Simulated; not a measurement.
# Ta2B2O: what a guessed cell relaxes into, part 3 of 3

Aim: relax a trial structure of Ta2B2O and see where it ends.

DFT PBE, scalar-relativistic, plane waves, PAW.

### Step 6. Final relaxation

The end of the coarse run is made exact in the group found at a tolerance of 0.06 Å and reduced to its primitive cell.

Input file input.yaml:

```yaml
crystal:
  lattice:
    - [4.1116266955, 0.0, 0.0]
    - [-2.0558133478, 3.5607731692, 0.0]
    - [0.0, 0.0, 4.5562911993]
  atoms:
    - { symbol: Ta, position: [0.3333333333, 0.6666666667, 0.3624945825] }
    - { symbol: Ta, position: [0.6666666667, 0.3333333333, 0.6375054175] }
    - { symbol: B, position: [0.0, 0.0, 0.3119024643] }
    - { symbol: B, position: [0.0, 0.0, 0.6880975357] }
    - { symbol: O, position: [0.0, 0.0, 0.0] }
basis:
  ecutwfc: 420
kpoints:
  mp_grid: { grid: [12, 12, 8] }
hamiltonian:
  xc: pbe
scf:
  occupations: { method: gaussian, width: 0.1 }
output:
  forces: true
  stress: true
  eigenvalues: true
  write_density: true
  write_potential: true
  elf: true
  volumetric_format: npy
relax:
  adjacent_minimum: "off"
  f_tol: 0.01
  max_steps: 80
  cell: { stress_tol: 0.05 }
```

The run is started by

```bash
> dft run input.yaml --threads 1 --pin off --max-ram 2560MiB --backend cpu --events-out ev --progress --plain --runs-dir out
```

The log of the run:

```text
Warning: RAYON_NUM_THREADS=1 ignored (pool sized by the plan → 1); use --threads N
Engine: dft, aarch64-unknown-linux-gnu
Pseudopotentials: kind: paw
Pseudopotential: Ta, paw, valence charge 13, recommended cutoff 420 eV (normal), Ta.paw
Pseudopotential: B, paw, valence charge 3, recommended cutoff 420 eV (normal), B.paw
Pseudopotential: O, paw, valence charge 6, recommended cutoff 420 eV (normal), O.paw
Functional definition: PBE
  parameter kappa = 0.804
  parameter beta = 0.06672455060314922
  exchange = pbe_x(kappa = kappa, mu = beta*pi^2/3)
  correlation = pbe_c(beta = beta)
Crystal: 5 atoms, lattice volume = 66.707 Å³
Basis set: ecut = 420 eV, 1299 PW (Γ), exchange–correlation on 60×60×64 points (8 copies of the dense FFT grid, shifted against one another)
Bands: 24, of which v1, the nominal top of the filled ones, is band 19 counted from 1 (18 counted from 0)
Symmetry: 12 space group operations
Space group: P-3m1 (ITA 164), of the structure as read, at distance tolerance 4.1e-5 Å
k-points: 131 of 1152
Non-local potential: Ta, projectors of the file, l = 0: 3, l = 1: 2, l = 2: 2, l = 3: 1
Non-local potential: B, projectors of the file, l = 0: 2, l = 1: 2, l = 2: 1
Non-local potential: O, projectors of the file, l = 0: 2, l = 1: 2, l = 2: 1
PAW form: soft (Blöchl's): semilocal exchange-correlation on the pseudo side does not see the compensation charge
PAW one-centre angular grid: Ta, 590 points (default); XC on 64 Gauss nodes
PAW one-centre angular grid: B, 110 points (default); XC on 64 Gauss nodes
PAW one-centre angular grid: O, 110 points (default); XC on 64 Gauss nodes
Initial density: superposition of atomic densities (neutral atoms: chi_scale 0, normalization atom), corrected by the library's trained network
Initial wavefunctions: pseudopotential atomic-orbital guess
Functional: x = pbe(κ = 0.804, μ = 0.2195149727645171), c = pbe(β = 0.06672455060314922)
SCF iter   1: F=—  HF=-20739.612625 eV  |F-HF|=—  |Δ(HF+E_count)|=         —  Δρ=9.69e-3  dr2=7.94e-2  ethr=1.77e-3  ⟨swp⟩=6.0  Hψ=14376  notcnv=0
preconditioner: auto → Kerker (q_TF=auto, 2.484 Å⁻¹)  [metal: Δε(μ)=0.015 eV  Ē_g=6.661 eV  σ=0.100 eV  W_gap=0.09  n_scr=20 (ndim 8)  ℏωp=20.3 eV  f_vac=0.000  D(μ)=1.71/eV (n_scr^D=8)]
SCF iter   2: F=—  HF=-20739.603480 eV  |F-HF|=—  |Δ(HF+E_count)|=   9.15e-3  Δρ=5.46e-3  dr2=2.50e-2  ethr=2.09e-4  ⟨swp⟩=1.0  Hψ=4196  notcnv=0
SCF iter   3: F=—  HF=-20739.599185 eV  |F-HF|=—  |Δ(HF+E_count)|=   4.29e-3  Δρ=9.90e-4  dr2=1.02e-3  ethr=6.58e-5  ⟨swp⟩=2.0  Hψ=3799  notcnv=0  defer=2
SCF iter   4: F=—  HF=-20739.599058 eV  |F-HF|=—  |Δ(HF+E_count)|=   1.27e-4  Δρ=4.09e-4  dr2=1.29e-4  ethr=2.67e-6  ⟨swp⟩=2.0  Hψ=4265  notcnv=0  defer=3
SCF iter   5: F=—  HF=-20739.599051 eV  |F-HF|=—  |Δ(HF+E_count)|=   7.55e-6  Δρ=1.01e-4  dr2=9.75e-6  ethr=3.38e-7  ⟨swp⟩=2.0  Hψ=4321  notcnv=0  defer=2
SCF iter   6: F=—  HF=-20739.599037 eV  |F-HF|=—  |Δ(HF+E_count)|=   1.36e-5  Δρ=2.41e-5  dr2=5.71e-7  ethr=2.57e-8  ⟨swp⟩=2.0  Hψ=4135  notcnv=0  defer=2
SCF iter   7: F=-20739.599037 eV  HF=-20739.599037 eV  |F-HF|=8.55e-9  |Δ(HF+E_count)|=   4.04e-8  Δρ=4.66e-6  dr2=2.47e-8  ethr=2.63e-10  ⟨swp⟩=12.9  Hψ=23269  notcnv=0
SCF 1 converged in 7 iterations: F = -20739.599037 eV  dr2 = 2.47e-8
relax step   1: F+E_penalty+E_count = -20739.59903731 eV  Δ(F+E_penalty+E_count) = +0.000e0 eV  max|allowed force component| = 1.009e-1 eV/Å  Δτ_max = 0.0000 Å  P = -0.059 GPa  Ω = 66.707 Å³  (7 SCF iters, dr2 threshold 1.00e-7 eV, accepted)
Crystal: 5 atoms, lattice volume = 66.700 Å³
Initial density: handed on by an earlier stage of this run
Initial wavefunctions: those handed on with the density
iter 1 solved again at ethr=1.62e-7 eV; its pass at ethr=3.10e-3 eV (dr2=6.16e-5 eV) is discarded
SCF iter   1: F=—  HF=-20739.599311 eV  |F-HF|=—  |Δ(HF+E_count)|=         —  Δρ=3.18e-4  dr2=6.39e-5  ethr=1.62e-7  ⟨swp⟩=2.0  Hψ=16913  notcnv=0
preconditioner: auto → Kerker (q_TF=auto, 2.484 Å⁻¹)  [metal: Δε(μ)=0.009 eV  Ē_g=6.708 eV  σ=0.100 eV  W_gap=0.05  n_scr=20 (ndim 8)  ℏωp=20.3 eV  f_vac=0.000  D(μ)=1.85/eV (n_scr^D=20)]
SCF iter   2: F=—  HF=-20739.599290 eV  |F-HF|=—  |Δ(HF+E_count)|=   2.10e-5  Δρ=1.77e-4  dr2=2.09e-5  ethr=1.62e-7  ⟨swp⟩=1.0  Hψ=3144  notcnv=0
SCF iter   3: F=—  HF=-20739.599283 eV  |F-HF|=—  |Δ(HF+E_count)|=   6.37e-6  Δρ=2.36e-5  dr2=6.88e-7  ethr=5.50e-8  ⟨swp⟩=2.0  Hψ=4197  notcnv=0
iter 4 did not close the SCF: its close was put off for the readings that it lacked (scf_convergence_deferred on its scf_iter line)
SCF iter   4: F=-20739.599283 eV  HF=-20739.599283 eV  |F-HF|=3.57e-8  |Δ(HF+E_count)|=   1.60e-7  Δρ=9.23e-6  dr2=7.59e-8  ethr=1.81e-9  ⟨swp⟩=2.0  Hψ=4418  notcnv=0
iter 5 did not close the SCF: its close was put off for the readings that it lacked (scf_convergence_deferred on its scf_iter line)
SCF iter   5: F=-20739.599283 eV  HF=-20739.599283 eV  |F-HF|=9.50e-10  |Δ(HF+E_count)|=   1.04e-8  Δρ=2.54e-6  dr2=4.01e-9  ethr=2.00e-10  ⟨swp⟩=2.0  Hψ=4379  notcnv=0
SCF iter   6: F=-20739.599283 eV  HF=-20739.599283 eV  |F-HF|=5.82e-11  |Δ(HF+E_count)|=  1.82e-10  Δρ=6.35e-7  dr2=2.26e-10  ethr=1.06e-11  ⟨swp⟩=6.2  Hψ=20048  notcnv=0
SCF 2 converged in 6 iterations: F = -20739.599283 eV  dr2 = 2.26e-10
relax step   2: F+E_penalty+E_count = -20739.59928297 eV  Δ(F+E_penalty+E_count) = -2.457e-4 eV  max|allowed force component| = 6.134e-2 eV/Å  Δτ_max = 0.0012 Å  P = -0.022 GPa  Ω = 66.700 Å³  energy of the carried Pulay correction = +1.153e-5 eV  (6 SCF iters, dr2 threshold 5.00e-7 eV, accepted)
Crystal: 5 atoms, lattice volume = 66.648 Å³
iter 1 solved again at ethr=6.15e-7 eV; its pass at ethr=3.10e-3 eV (dr2=2.34e-4 eV) is discarded
SCF iter   1: F=—  HF=-20739.599784 eV  |F-HF|=—  |Δ(HF+E_count)|=         —  Δρ=6.48e-4  dr2=2.58e-4  ethr=6.15e-7  ⟨swp⟩=2.2  Hψ=16945  notcnv=0
preconditioner: auto → Kerker (q_TF=auto, 2.484 Å⁻¹)  [metal: Δε(μ)=0.028 eV  Ē_g=6.713 eV  σ=0.100 eV  W_gap=0.16  n_scr=20 (ndim 8)  ℏωp=20.3 eV  f_vac=0.000  D(μ)=1.84/eV (n_scr^D=8)]
SCF iter   2: F=—  HF=-20739.599732 eV  |F-HF|=—  |Δ(HF+E_count)|=   5.16e-5  Δρ=3.56e-4  dr2=8.09e-5  ethr=6.15e-7  ⟨swp⟩=1.9  Hψ=3266  notcnv=0
SCF iter   3: F=—  HF=-20739.599697 eV  |F-HF|=—  |Δ(HF+E_count)|=   3.52e-5  Δρ=6.55e-5  dr2=4.12e-6  ethr=2.13e-7  ⟨swp⟩=2.2  Hψ=4062  notcnv=0
SCF iter   4: F=—  HF=-20739.599696 eV  |F-HF|=—  |Δ(HF+E_count)|=   8.99e-7  Δρ=2.20e-5  dr2=4.16e-7  ethr=1.08e-8  ⟨swp⟩=2.0  Hψ=4331  notcnv=0
iter 5 did not close the SCF: its close was put off for the readings that it lacked (scf_convergence_deferred on its scf_iter line)
SCF iter   5: F=-20739.599696 eV  HF=-20739.599696 eV  |F-HF|=6.54e-9  |Δ(HF+E_count)|=  3.09e-10  Δρ=5.20e-6  dr2=2.25e-8  ethr=1.09e-9  ⟨swp⟩=2.0  Hψ=4109  notcnv=0
SCF iter   6: F=-20739.599696 eV  HF=-20739.599696 eV  |F-HF|=8.99e-10  |Δ(HF+E_count)|=  7.79e-10  Δρ=1.29e-6  dr2=2.24e-9  ethr=5.91e-11  ⟨swp⟩=7.4  Hψ=21647  notcnv=0
SCF 3 converged in 6 iterations: F = -20739.599696 eV  dr2 = 2.24e-9
relax step   3: F+E_penalty+E_count = -20739.59969630 eV  Δ(F+E_penalty+E_count) = -4.133e-4 eV  max|allowed force component| = 1.909e-2 eV/Å  Δτ_max = 0.0026 Å  P = -0.022 GPa  Ω = 66.648 Å³  energy of the carried Pulay correction = +9.779e-5 eV  (6 SCF iters, dr2 threshold 2.35e-7 eV, accepted)
[... 11 lines left out ...]
relax step   4: F+E_penalty+E_count = -20739.59977280 eV  Δ(F+E_penalty+E_count) = -7.650e-5 eV  max|allowed force component| = 1.953e-2 eV/Å  Δτ_max = 0.0012 Å  P = -0.016 GPa  Ω = 66.629 Å³  energy of the carried Pulay correction = +1.296e-4 eV  (6 SCF iters, dr2 threshold 5.39e-8 eV, accepted)
[... 11 lines left out ...]
relax step   5: F+E_penalty+E_count = -20739.59985653 eV  Δ(F+E_penalty+E_count) = -8.373e-5 eV  max|allowed force component| = 3.422e-3 eV/Å  Δτ_max = 0.0010 Å  P = +0.004 GPa  Ω = 66.604 Å³  energy of the carried Pulay correction = +1.725e-4 eV  (6 SCF iters, dr2 threshold 2.38e-8 eV, accepted)
[... 17 lines left out ...]
relax step   6: F+E_penalty+E_count = -20739.59978719 eV  Δ(F+E_penalty+E_count) = +6.934e-5 eV  max|allowed force component| = 3.418e-3 eV/Å  Δτ_max = 0.0000 Å  P = +0.003 GPa  Ω = 66.604 Å³  stress off target by 8.22e-2 GPa  SCF on the basis re-selected at this cell (its energy is not comparable with the rows above)  (9 SCF iters)
[... 12 lines left out ...]
relax step   7: F+E_penalty+E_count = -20739.59975914 eV  Δ(F+E_penalty+E_count) = +2.805e-5 eV  max|allowed force component| = 9.315e-4 eV/Å  Δτ_max = 0.0002 Å  P = -0.032 GPa  Ω = 66.616 Å³  energy of the carried Pulay correction = -4.582e-5 eV  (6 SCF iters, dr2 threshold 1.69e-8 eV, accepted)
iter 1 solved again at ethr=4.14e-8 eV; its pass at ethr=3.10e-3 eV (dr2=1.57e-5 eV) is discarded
SCF iter   1: F=—  HF=-20739.599795 eV  |F-HF|=—  |Δ(HF+E_count)|=         —  Δρ=4.58e-6  dr2=2.75e-9  ethr=4.14e-8  ⟨swp⟩=4.0  Hψ=23429  notcnv=0
preconditioner: auto → Kerker (q_TF=auto, 2.485 Å⁻¹)  [metal: Δε(μ)=0.030 eV  Ē_g=6.723 eV  σ=0.100 eV  W_gap=0.17  n_scr=20 (ndim 8)  ℏωp=20.3 eV  f_vac=0.000  D(μ)=1.82/eV (n_scr^D=8)]
SCF iter   2: F=—  HF=-20739.599788 eV  |F-HF|=—  |Δ(HF+E_count)|=   6.16e-6  Δρ=2.17e-6  dr2=6.95e-10  ethr=7.25e-12  ⟨swp⟩=3.1  Hψ=6998  notcnv=0
SCF iter   3: F=—  HF=-20739.599788 eV  |F-HF|=—  |Δ(HF+E_count)|=  9.17e-10  Δρ=1.01e-6  dr2=2.03e-10  ethr=1.83e-12  ⟨swp⟩=2.0  Hψ=3509  notcnv=0
iter 4 did not close the SCF: its close was put off for the readings that it lacked (scf_convergence_deferred on its scf_iter line)
SCF iter   4: F=-20739.599788 eV  HF=-20739.599788 eV  |F-HF|=1.46e-11  |Δ(HF+E_count)|=  2.51e-10  Δρ=1.19e-7  dr2=1.72e-11  ethr=1.00e-12  ⟨swp⟩=2.2  Hψ=4200  notcnv=0
iter 5 did not close the SCF: its close was put off for the readings that it lacked (scf_convergence_deferred on its scf_iter line)
SCF iter   5: F=-20739.599788 eV  HF=-20739.599788 eV  |F-HF|=0.00e0  |Δ(HF+E_count)|=  3.64e-12  Δρ=4.76e-8  dr2=2.25e-12  ethr=1.00e-12  ⟨swp⟩=1.0  Hψ=3144  notcnv=0
iter 6 did not close the SCF: its close was put off for the readings that it lacked (scf_convergence_deferred on its scf_iter line)
SCF iter   6: F=-20739.599788 eV  HF=-20739.599788 eV  |F-HF|=7.28e-12  |Δ(HF+E_count)|=  7.28e-12  Δρ=1.53e-8  dr2=6.66e-14  ethr=1.00e-12  ⟨swp⟩=1.0  Hψ=3144  notcnv=0
iter 7 did not close the SCF: its close was put off for the readings that it lacked (scf_convergence_deferred on its scf_iter line)
SCF iter   7: F=-20739.599788 eV  HF=-20739.599788 eV  |F-HF|=1.09e-11  |Δ(HF+E_count)|=  1.46e-11  Δρ=3.69e-9  dr2=3.18e-15  ethr=1.00e-12  ⟨swp⟩=1.0  Hψ=3144  notcnv=0
SCF iter   8: F=-20739.599788 eV  HF=-20739.599788 eV  |F-HF|=2.18e-11  |Δ(HF+E_count)|=  2.18e-11  Δρ=1.15e-9  dr2=2.56e-16  ethr=1.00e-12  ⟨swp⟩=3.9  Hψ=10476  notcnv=0
SCF 8 converged in 8 iterations: F = -20739.599788 eV  dr2 = 2.56e-16
relax step   8: F+E_penalty+E_count = -20739.59978840 eV  Δ(F+E_penalty+E_count) = -2.926e-5 eV  max|allowed force component| = 9.326e-4 eV/Å  Δτ_max = 0.0000 Å  P = -0.031 GPa  Ω = 66.616 Å³  stress off target by 3.12e-2 GPa  SCF on the basis re-selected at this cell (its energy is not comparable with the rows above)  (8 SCF iters)
basis re-selected at this cell: Δ(F+E_penalty+E_count) = -2.926e-5 eV, ΔP = +0.001 GPa vs the last step (what re-selecting the basis moved, of the pressure what is left beyond the Pulay correction that the steps carried, after the strain that the cell walked since its last selection, with what the two solves' SCF thresholds leave and, on support functions, any second-order correction that the steps lacked; it is no measure of the basis error at this ecutwfc). This SCF's stress stands 3.12e-2 GPa from its target on what of the cell is left free (relax.cell.stress_tol is 5.00e-2 GPa) and its largest allowed force component is 9.33e-4 eV/Å (relax.f_tol is 1.00e-2 eV/Å): within both
SCF converged after 8 iterations
Free energy (F): -20739.599788 eV
Harris-Foulkes:  -20739.599788 eV  (|F-HF|=2.18e-11)
Internal energy: -20739.590697 eV  (E = F + TS)
E sigma→0 (E₀):  -20739.595243 eV
Entropy (-TS):   -0.009091 eV (-1.818 meV/atom)
Fermi energy:    13.494127 eV
--- Per-component energies (eV) ---
  E_band       = -314.910352
  E_kinetic    = 1005.238981
  E_local      = -1988.411585  (includes V_loc(G=0)·N_el)
  E_nonlocal   = 102.633669
  E_hartree    = 704.470361
  E_xc         = -572.269402
  E_vxc        = -575.076547  (∫ρ·V_xc dr)
  E_paw        = -17109.530667  (= ΣΔE_a)
  E_vpaw       = -268.238355  (= ΣTr[D̂ρ^β])
  E_aug_tail   = 0.002764  (compensation charges beyond the density's cutoff)
  E_ewald      = -2881.724818
  E_smearing   = -0.009091  (= −TS)
  E_closure    = 0.000000  (closes the sum)
  Σ components = -20739.599788   (vs F -20739.599788, Δ=0.00e0)
--- Forces (eV/Å), atoms counted from 1 ---
  atom   1  Ta     0.00000000    -0.00000000     0.00093261
  atom   2  Ta    -0.00000000     0.00000000    -0.00093261
  atom   3  B      0.00000000     0.00000000    -0.00054734
  atom   4  B     -0.00000000    -0.00000000     0.00054734
  atom   5  O      0.00000000     0.00000000     0.00000000
  max |Σ_I F_I| component: 2.31e-17 eV/Å
--- Stress (GPa, compression-positive) ---
       -0.030406       0.000000       0.000000
        0.000000      -0.030406      -0.000000
        0.000000      -0.000000      -0.031150
  P = ⅓ Tr σ = -0.0307 GPa (-0.307 kbar)
--- Band table (eV; the first three rows and the last of 131) ---
  k-point 0: bands = ["-54.3514", "-54.1917", "-21.1637", "-21.1637", "-21.0494", "-20.7766", "-20.5285", "-20.5285", "-8.9176", "1.6730", "2.8690", "6.1031", "6.1031", "10.2941", "10.2941", "10.8997", "10.8997", "11.2011", "11.2202", "15.7857", "15.7857", "16.2891", "16.2891", "16.7370"]
  k-point 1: bands = ["-54.3513", "-54.1917", "-21.1633", "-21.1633", "-21.0475", "-20.7800", "-20.5288", "-20.5288", "-8.9126", "1.4411", "3.1874", "6.1499", "6.1499", "9.8507", "9.8507", "10.9508", "11.2823", "11.2823", "11.5316", "15.7161", "15.7161", "16.1862", "16.1862", "16.6503"]
  k-point 2: bands = ["-54.3511", "-54.1919", "-21.1623", "-21.1623", "-21.0427", "-20.7885", "-20.5296", "-20.5296", "-8.9004", "1.0816", "3.7731", "6.2771", "6.2771", "9.2334", "9.2334", "10.6375", "11.7575", "11.7575", "12.0318", "15.2026", "15.2026", "16.0517", "16.4981", "16.4981"]
  k-point 130: bands = ["-54.2713", "-54.2713", "-21.3172", "-21.2222", "-21.2222", "-20.5496", "-20.5496", "-20.4198", "-8.8497", "1.3070", "4.8924", "6.1528", "6.1528", "9.1381", "9.1381", "12.1197", "12.5357", "12.5357", "12.9196", "13.6279", "13.6279", "15.2836", "15.2836", "15.3263"]
--- Relaxed structure (6 steps of the walk, 6 accepted, 2 SCFs on fresh bases) ---
  F+E_penalty+E_count = -20739.59978840 eV   max|allowed force component| = 9.326e-4 eV/Å   (the final SCF, on the basis selected at the relaxed cell)
  cell:  # Å, volume = 66.6163 Å³
    - [4.117754821265051, 2.8910537892370878e-11, 1.277279884812294e-33]
    - [-2.058877410657563, 3.5660802817569293, -5.255366370720084e-30]
    - [4.367953554709016e-33, -6.720653243882677e-30, 4.536582638259899]
  atoms:
    - { symbol: Ta, position: [0.33333333333333337, 0.6666666666666667, 0.361913695229336] }
    - { symbol: Ta, position: [0.6666666666666666, 0.3333333333333333, 0.638086304770664] }
    - { symbol: B, position: [3.3474190560033164e-31, 6.692459341850188e-31, 0.312908797521339] }
    - { symbol: B, position: [-3.34786813283435e-31, -6.692777105377532e-31, 0.6870912024786611] }
    - { symbol: O, position: [-3.511038252931429e-36, 1.0592117578343638e-35, 4.2832291113740353e-20] }
```

Wall time 88 s (1 thread of Arm Neoverse V2, shared host); peak memory 0.46 GiB.

Relaxation path:

| step | energy from step 1 (eV/cell) | largest force component (eV/Å) | pressure (GPa) | volume (Å³) |
| --- | --- | --- | --- | --- |
| 1 | 0.0000 | 0.1009 | -0.06 | 66.71 |
| 2 | -0.0002 | 0.0613 | -0.02 | 66.70 |
| 3 | -0.0007 | 0.0191 | -0.02 | 66.65 |
| 4 | -0.0007 | 0.0195 | -0.02 | 66.63 |
| 5 | -0.0008 | 0.0034 | 0.00 | 66.60 |
| 6 | -0.0007 | 0.0034 | 0.00 | 66.60 |
| 7 | -0.0007 | 0.0009 | -0.03 | 66.62 |
| 8 | -0.0008 | 0.0009 | -0.03 | 66.62 |

Step 1 is the start. Steps 6, 8 each repeat the geometry before them on a plane-wave basis chosen anew, so the energy can jump there without any move.

|  | before | after | change |
| --- | --- | --- | --- |
| a (Å) | 4.112 | 4.118 | +0.1 % |
| b (Å) | 4.112 | 4.118 | +0.1 % |
| c (Å) | 4.556 | 4.537 | -0.4 % |
| volume (Å³/atom) | 13.34 | 13.32 | -0.1 % |
| shortest distance (Å) | 1.421 | 1.420 | -0.1 % |
| space group (0.01 Å) | P-3m1 | P-3m1 | same |

The run keeps the 12 symmetry operations of the start, so it could not have lowered the symmetry.

Density in a lattice plane of the grid's cell (edges 4.12 and 4.54 Å, at 0.000 of the third edge), which holds B and O.

Ten even steps from ' ' (0.06 e/Å³) to '@' (7.75 e/Å³):
```
%%##++::..                          ..::++##
++==::..                              ..::==
::::..                                  ..::
....                                      ..
                                            
                                            
                                            
                                            
                                            
                                            
                                            
                                            
                                            
                                            
                                            
....                                      ..
::::..                                  ..::
++==::..                              ..::==
%%##++::..                          ..::++##
@@@@**::..                          ..::**@@
```
Columns run along the first of these edges and rows up along the second, over one cell in 22 and 20 even steps from the bottom left corner. Atoms in the plane (fractional): B at (0.00, 0.31), B at (1.00, 0.69), O at (1.00, 0.00).

ELF in the same plane.

Values, 12 rows by 10 columns:
```
0.69 0.80 0.54 0.12 0.09 0.11 0.09 0.12 0.54 0.80
0.81 0.65 0.31 0.15 0.11 0.09 0.11 0.15 0.31 0.65
0.12 0.26 0.47 0.34 0.17 0.11 0.17 0.34 0.47 0.26
0.01 0.28 0.67 0.44 0.25 0.23 0.25 0.44 0.67 0.28
0.37 0.60 0.65 0.41 0.35 0.39 0.35 0.41 0.65 0.60
0.70 0.70 0.59 0.38 0.41 0.48 0.41 0.38 0.59 0.70
0.37 0.60 0.65 0.41 0.35 0.39 0.35 0.41 0.65 0.60
0.01 0.28 0.67 0.44 0.25 0.23 0.25 0.44 0.67 0.28
0.12 0.26 0.47 0.34 0.17 0.11 0.17 0.34 0.47 0.26
0.81 0.65 0.31 0.15 0.11 0.09 0.11 0.15 0.31 0.65
0.69 0.80 0.54 0.12 0.09 0.11 0.09 0.12 0.54 0.80
0.22 0.75 0.69 0.16 0.09 0.13 0.09 0.16 0.69 0.75
```
Columns run along the first of these edges and rows up along the second, over one cell in 10 and 12 even steps from the bottom left corner. Atoms in the plane (fractional): B at (0.00, 0.31), B at (1.00, 0.69), O at (1.00, 0.00).

Both are smooth fields of the valence electrons: close to the nuclei they are not physical.

Outside the cores ELF peaks at 0.83 in the shell around O, 0.6 Å from O; 0.72 beside B, off the lines to its neighbours, 0.8 Å from B; 0.48 on the Ta–Ta line, 1.4 Å from Ta.

### Step 7. Results

What follows sums up all 3 parts. Changes of volume or cell count from the first structure of part 1.

| quantity | value |
| --- | --- |
| symmetry at the end (tolerance 0.05 Å) | space group P-3m1 (No. 164) |
| conventional cell | a = 4.118 Å, b = 4.118 Å, c = 4.537 Å, α = 90.00°, β = 90.00°, γ = 120.00° |
| volume | 13.32 Å³/atom |
| energy over the elements (uncorrected; H, N, O, F and Cl as molecules) | +0.34 eV/atom |
| gap on the mesh | none (metal) |

What this shows: The space group P-3m1 (No. 164) is kept, and the volume per atom grows by 17.0 % from the first guess. With a positive formation energy it can't be a ground state. No finished test with a distortion of lower symmetry is shown, so the end may be a saddle point. Spin-orbit coupling is left out for Ta. Where forces pass 15 eV/Å atoms stand far too close, the PAW spheres overlap strongly and those numbers are rough. Other magnetic orders were not searched.
